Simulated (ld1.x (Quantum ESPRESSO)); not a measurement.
# Pseudopotential generation for Au: RRKJ, PBE

Do these settings give a usable potential? It is generated, then checked for transferability, scattering, ghosts and hardness.

Program: ld1.x (Quantum ESPRESSO) 7.5. Reference atom: PBE, scalar-relativistic, spherical and spin-unpolarised. All values are calculated.

## Step 1: The atom and the settings

Typed settings, in words:

| Item | Value |
| --- | --- |
| element | gold (Au, Z = 79) |
| type | norm-conserving RRKJ (Kleinman–Bylander form) |
| frozen core | [Kr] 4d10 4f14 |
| valence charge | 19 |
| reference configuration | 5s2 5p6 5d10 6s1 6p0 |
| partial waves | 5p (bound): rc 1.55 bohr; 5d (bound): rc 1.45 bohr; 5f channel at -0.05 Ry: rc 1.30 bohr; 5s (bound): rc 1.20 bohr |
| occupied shells without a wave | 6s |
| local potential | the s channel |
| core correction | not asked for |

An earlier all-electron run gives the scale for the radii.

All-electron outer shells of the reference configuration (PBE, scalar-relativistic, ld1.x):

| shell | level (eV) | outermost node (bohr) | outermost maximum (bohr) |
| --- | --- | --- | --- |
| 4d | -325.90 | 0.20 | 0.41 |
| 5s | -108.37 | 0.48 | 0.84 |
| 4f | -81.12 | – | 0.37 |
| 5p | -59.78 | 0.52 | 0.96 |
| 5d | -6.88 | 0.56 | 1.21 |
| 6s | -5.76 | 1.11 | 2.32 |
| 6p | -0.77 | 1.32 | 3.64 |

## Step 2: The generation run

Au.in

```
 &input
   title='Au', zed=79., rel=1, dft='PBE', iswitch=3,
   config='[Xe] 4f14 5d10 5f-2 6s1 6p0',
   nld=4, rlderiv=1.70, eminld=-10.0, emaxld=5.0, deld=0.04
 /
 &inputp
   pseudotype=2, tm=.false., rho0=0.005, lloc=0,
   nlcc=.false.,
   file_pseudopw='Au.UPF', file_wfcaegen='ae.wfc', file_wfcncgen='nc.wfc', file_beta='beta', file_chi='chi'
 /
4
5P  2  1   6.00   0.00  1.55  1.55  0.0
5D  3  2  10.00   0.00  1.45  1.45  0.0
5F  4  3  -2.00  -0.05  1.30  1.30  0.0
5S  1  0   2.00   0.00  1.20  1.20  0.0
 &test
   configts(1)='5s2 5p6 5d10 6s1 6p0'
 /
```

Started as:

```console
ld1.x < Au.in > Au.out
```

Output in Au.out (without the banner and most projector matrices):

```text
     Program LD1 v.7.5
     --------------------------- All-electron run ----------------------------

     Au
     scalar relativistic calculation

     atomic number is 79.00
     dft =PBE   lsd =0 sic =0 latt =0  beta=0.20 tr2=1.0E-14
     Exchange-correlation= PBE
                           (   1   4   3   4   0   0   0)
     mesh =1279 r(mesh) = 100.03820 a.u. xmin = -7.00 dx = 0.01250
     1 Ry =  13.60569312 eV, c = 137.03599908

     n l     nl                  e(Ry)          e(Ha)          e(eV)
     1 0     1S 1( 2.00)     -5937.8510     -2968.9255    -80788.5789
     2 0     2S 1( 2.00)     -1047.6448      -523.8224    -14253.9334
     2 1     2P 1( 6.00)      -905.5357      -452.7678    -12320.4405
     3 0     3S 1( 2.00)      -247.2699      -123.6349     -3364.2783
     3 1     3P 1( 6.00)      -206.0597      -103.0298     -2803.5848
     4 0     4S 1( 2.00)       -53.6700       -26.8350      -730.2170
     4 1     4P 1( 6.00)       -40.1602       -20.0801      -546.4072
     3 2     3D 1(10.00)      -162.0868       -81.0434     -2205.3027
     5 0     5S 1( 2.00)        -7.9649        -3.9825      -108.3683
     5 1     5P 1( 6.00)        -4.3939        -2.1969       -59.7817
     4 2     4D 1(10.00)       -23.9531       -11.9765      -325.8979
     4 3     4F 1(14.00)        -5.9624        -2.9812       -81.1221
     5 2     5D 1(10.00)        -0.5054        -0.2527        -6.8769
     6 0     6S 1( 1.00)        -0.4235        -0.2117        -5.7619
     6 1     6P 1( 0.00)        -0.0566        -0.0283        -0.7702

     final scf error:  3.8E-15 reached in  36 iterations

     Etot =  -38023.750736 Ry,  -19011.875368 Ha, -517339.483893 eV

     Ekin =   42555.914498 Ry,   21277.957249 Ha,  579002.713234 eV
     Encl =  -94627.523971 Ry,  -47313.761985 Ha,-1287473.052138 eV
     Eh   =   14772.435361 Ry,    7386.217681 Ha,  200989.222207 eV
     Exc  =    -724.576625 Ry,    -362.288312 Ha,   -9858.367198 eV

     normalization and overlap integrals

     s(1S/1S) =  1.000000  <r> =   0.0169  <r2> =    0.0004  r(max) =   0.0104
     s(2S/2S) =  1.000000  <r> =   0.0711  <r2> =    0.0060  r(max) =   0.0604
     s(2P/2P) =  1.000000  <r> =   0.0642  <r2> =    0.0050  r(max) =   0.0501
     s(3S/3S) =  1.000000  <r> =   0.1838  <r2> =    0.0386  r(max) =   0.1704
     s(3P/3P) =  1.000000  <r> =   0.1851  <r2> =    0.0397  r(max) =   0.1683
     s(4S/4S) =  1.000000  <r> =   0.4070  <r2> =    0.1869  r(max) =   0.3841
     s(4P/4P) =  1.000000  <r> =   0.4335  <r2> =    0.2136  r(max) =   0.4038
     s(3D/3D) =  1.000000  <r> =   0.1677  <r2> =    0.0329  r(max) =   0.1378
     s(5S/5S) =  1.000000  <r> =   0.9270  <r2> =    0.9644  r(max) =   0.8441
     s(5P/5P) =  1.000000  <r> =   1.0731  <r2> =    1.3040  r(max) =   0.9565
     s(4D/4D) =  1.000000  <r> =   0.4584  <r2> =    0.2428  r(max) =   0.4088
     s(4F/4F) =  1.000000  <r> =   0.4987  <r2> =    0.3015  r(max) =   0.3746
     s(5D/5D) =  1.000000  <r> =   1.6193  <r2> =    3.1846  r(max) =   1.2129
     s(6S/6S) =  1.000000  <r> =   2.8675  <r2> =    9.5123  r(max) =   2.3234
     s(6P/6P) =  1.000000  <r> =   5.0740  <r2> =   31.4105  r(max) =   3.6439

     ------------------------ End of All-electron run ------------------------

     --------------------- Generating NC pseudopotential ---------------------

      Generating local pot.: lloc=0, matching radius rcloc =   1.2000

      Wfc   5P  rcut= 1.538  Estimated cut-off energy=       77.48 Ry
      This function has    0 nodes for 0 < r <    1.538

      Wfc   5D  rcut= 1.463  Estimated cut-off energy=      108.41 Ry
      This function has    0 nodes for 0 < r <    1.463

      Wfc   5F  rcut= 1.291  Estimated cut-off energy=      168.12 Ry
      This function has    0 nodes for 0 < r <    1.291

     ------------------- End of pseudopotential generation -------------------

     [... the all-electron block is printed once more ...]


     Computing logarithmic derivative in   1.71056
     Computing logarithmic derivative in   1.71056
     Computing the partial wave expansion
       no projector for channel:   0
     R is outside the sphere for l=    1 j= 0.00
     R is outside the sphere for l=    2 j= 0.00
     R is outside the sphere for l=    3 j= 0.00

     ---------------------- Testing the pseudopotential ----------------------

     Au
     scalar relativistic calculation

     atomic number is 79.00   valence charge is 19.00
     dft =PBE   lsd =0 sic =0 latt =0  beta=0.20 tr2=1.0E-14
     mesh =1279 r(mesh) = 100.03820 xmin = -7.00 dx = 0.01250

     n l     nl             e AE (Ry)        e PS (Ry)    De AE-PS (Ry)
     1 0     5S   1( 2.00)       -7.96492       -7.96496        0.00004
     2 1     5P   1( 6.00)       -4.39388       -4.39388       -0.00000
     3 2     5D   1(10.00)       -0.50544       -0.50545        0.00000
     2 0     6S   1( 1.00)       -0.42349       -0.45952        0.03602  !
     3 1     6P   1( 0.00)       -0.05661       -0.05894        0.00233

     eps = 3.9E-16  iter = 16

     Etot =  -38023.750736 Ry,  -19011.875368 Ha, -517339.483893 eV
     Etotps =  -273.374655 Ry,    -136.687328 Ha,   -3719.451667 eV

     Ekin =      85.591807 Ry,      42.795904 Ha,    1164.535863 eV
     Encl =    -573.964449 Ry,    -286.982225 Ha,   -7809.184159 eV
     Ehrt =     233.261568 Ry,     116.630784 Ha,    3173.685307 eV
     Ecxc =     -25.410873 Ry,     -12.705437 Ha,    -345.732543 eV
     Epseu=       7.147292 Ry,       3.573646 Ha,      97.243865 eV

     ---------------------- End of pseudopotential test ----------------------
```

Run time: 5.7 s. Hardware: 1 thread of Intel Xeon Platinum 8259CL at 2.50GHz, shared host. (Generation and the later configuration tests together.)

All-electron and pseudo partial waves u(r) = r·R(r), from the program's wave files:

```
r (bohr)    5p AE   5p PS
   0.078   0.0608  0.0159
   0.155   0.3714  0.0622
   0.232  -0.1713  0.1368
   0.310  -0.5746  0.2374
   0.388  -0.5497  0.3579
   0.465  -0.2511  0.4897
   0.542   0.1365  0.6260
   0.620   0.5026  0.7597
   0.698   0.7889  0.8798
   0.775   0.9812  0.9767
   0.852   1.0911  1.0456
   0.930   1.1341  1.0829
   1.008   1.1256  1.0865
   1.085   1.0819  1.0594
   1.162   1.0158  1.0068
   1.240   0.9359  0.9346
   1.318   0.8503  0.8515
   1.395   0.7652  0.7661
   1.472   0.6828  0.6829
   1.550   0.6041  0.6041
   1.628   0.5314  0.5314
   1.705   0.4661  0.4661
   1.782   0.4073  0.4073
   1.860   0.3541  0.3541
   1.938   0.3071  0.3071
   2.015   0.2662  0.2662
```

(Continued in part 2 of 2.)
